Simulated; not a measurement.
**GeH4 (built from SMILES [GeH2].[H][H]): search for a transition state**

Aim: find the saddle point of a insertion of a carbenoid that is to form Ge1–H2, Ge1–H3 and break H2–H3, prove it by its vibrations, and relax downhill on both sides to see what it joins.

Computed with an electronic-structure code, Gaussian basis. Level: PBE0-D4, def2-SVP first, then def2-TZVP.

153 further runs of the same task are left out: 1 that didn't finish, 152 set aside as unsound or not needed.

## 1. The starting structure

The guess: 5 atoms, charge 0, spin multiplicity 1.

Atoms are counted from 1 here; the program's logs count them from 0.

Bond lengths: Ge1–H2 1.828 Å, Ge1–H3 1.930 Å, Ge1–H4 1.825 Å, Ge1–H5 1.623 Å. Angles: H2–Ge1–H3 36.5°, H2–Ge1–H4 72.8°, H2–Ge1–H5 83.8°, H3–Ge1–H4 36.5°, H3–Ge1–H5 80.1°, H4–Ge1–H5 83.9°.

As a file:

```
Ge   -0.2497   -0.4654    0.9318
H     0.7260   -0.7965   -0.5783
H    -0.0967   -0.0332   -0.9425
H    -1.0564    0.4311   -0.4374
H     0.6767    0.8640    1.0264
```

Distances that are to change: Ge1–H2 1.83 Å, Ge1–H3 1.93 Å, H2–H3 1.18 Å.

## 2. Constrained relaxation of the guess

hold/in.yaml

```yaml
crystal:
  periodic: [false, false, false]
  atoms:
    - {symbol: Ge, position_ang: [-0.249700, -0.465400, 0.931800]}
    - {symbol: H, position_ang: [0.726000, -0.796500, -0.578300]}
    - {symbol: H, position_ang: [-0.096700, -0.033200, -0.942500]}
    - {symbol: H, position_ang: [-1.056400, 0.431100, -0.437400]}
    - {symbol: H, position_ang: [0.676700, 0.864000, 1.026400]}
basis:
  gaussian: {orbitals: def2-SVP}
hamiltonian: {xc: pbe0, dispersion: d4}
relax: {f_tol: 0.04, max_steps: 150, escape_saddle: false, constraints: [{distance: [0, 1]}, {distance: [0, 2]}, {distance: [1, 2]}]}
```

Started as:

```console
$ dft run in.yaml --threads 2 --pin off --events-out ev --progress --plain --max-ram 4352MiB
```

After this run come: Force constants to start from; Saddle search in the small basis; Saddle search in triple zeta; Checking the order of the point; Relaxing after a step of 0.30 Å one way along the mode; Relaxing after a step of 0.30 Å the other way along the mode.

**Question.** What will these runs give? Wanted: imaginary mode; barrier from the start side; barrier from the end side; energy of the step; pairs that change; zero-point energy at the saddle.

As calculated:

| quantity | value |
| --- | --- |
| imaginary mode | 1350i cm⁻¹ |
| barrier from the start side | 42.0 kJ/mol |
| barrier from the end side | 42.0 kJ/mol |
| energy of the step | 0.0 kJ/mol |
| pairs that change | Ge1–H2 formed, H3–H4 formed, Ge1–H4 broken, H2–H3 broken |
| zero-point energy at the saddle | 0.698 eV |

In words: The point has a single imaginary mode (1350i cm⁻¹), as a transition state must. The two relaxations don't end on the planned structures: the search found another step. At PBE0-D4/def2-TZVP the electronic barrier is 42.0 kJ/mol, about 17 kT at 298 K, and the step runs 0.0 kJ/mol uphill. With so stiff a mode tunnelling counts: Wigner's rough correction is a factor of 2.8 at 298 K. A step off the saddle overshot and began above it in energy, so the link to its end is likely but not proven. The ends are the nearest minima, not always the lowest complexes.

Timing: 160 of the runs behind this (inputs of 2 to 5 atoms) needed 0.1 to 14 s of wall time each (median 0.65 s), on 2 threads of Arm Neoverse V1. Of these: PBE0-D4/def2-SVP (5 runs, 5 atoms), 0.5 to 13 s each; PBE0-D4/def2-TZVP relaxation (4 runs, 2 to 3 atoms), 0.2 to 2 s each; PBE0-D4/def2-TZVP vibrational analysis (7 runs, 2 to 5 atoms), 0.25 to 14 s each; PBE0-D4/def2-TZVP (2 runs, 5 atoms), 6 to 7.5 s each. Each time covers all that its run computed. The hosts were shared with other jobs. The program was a development build.
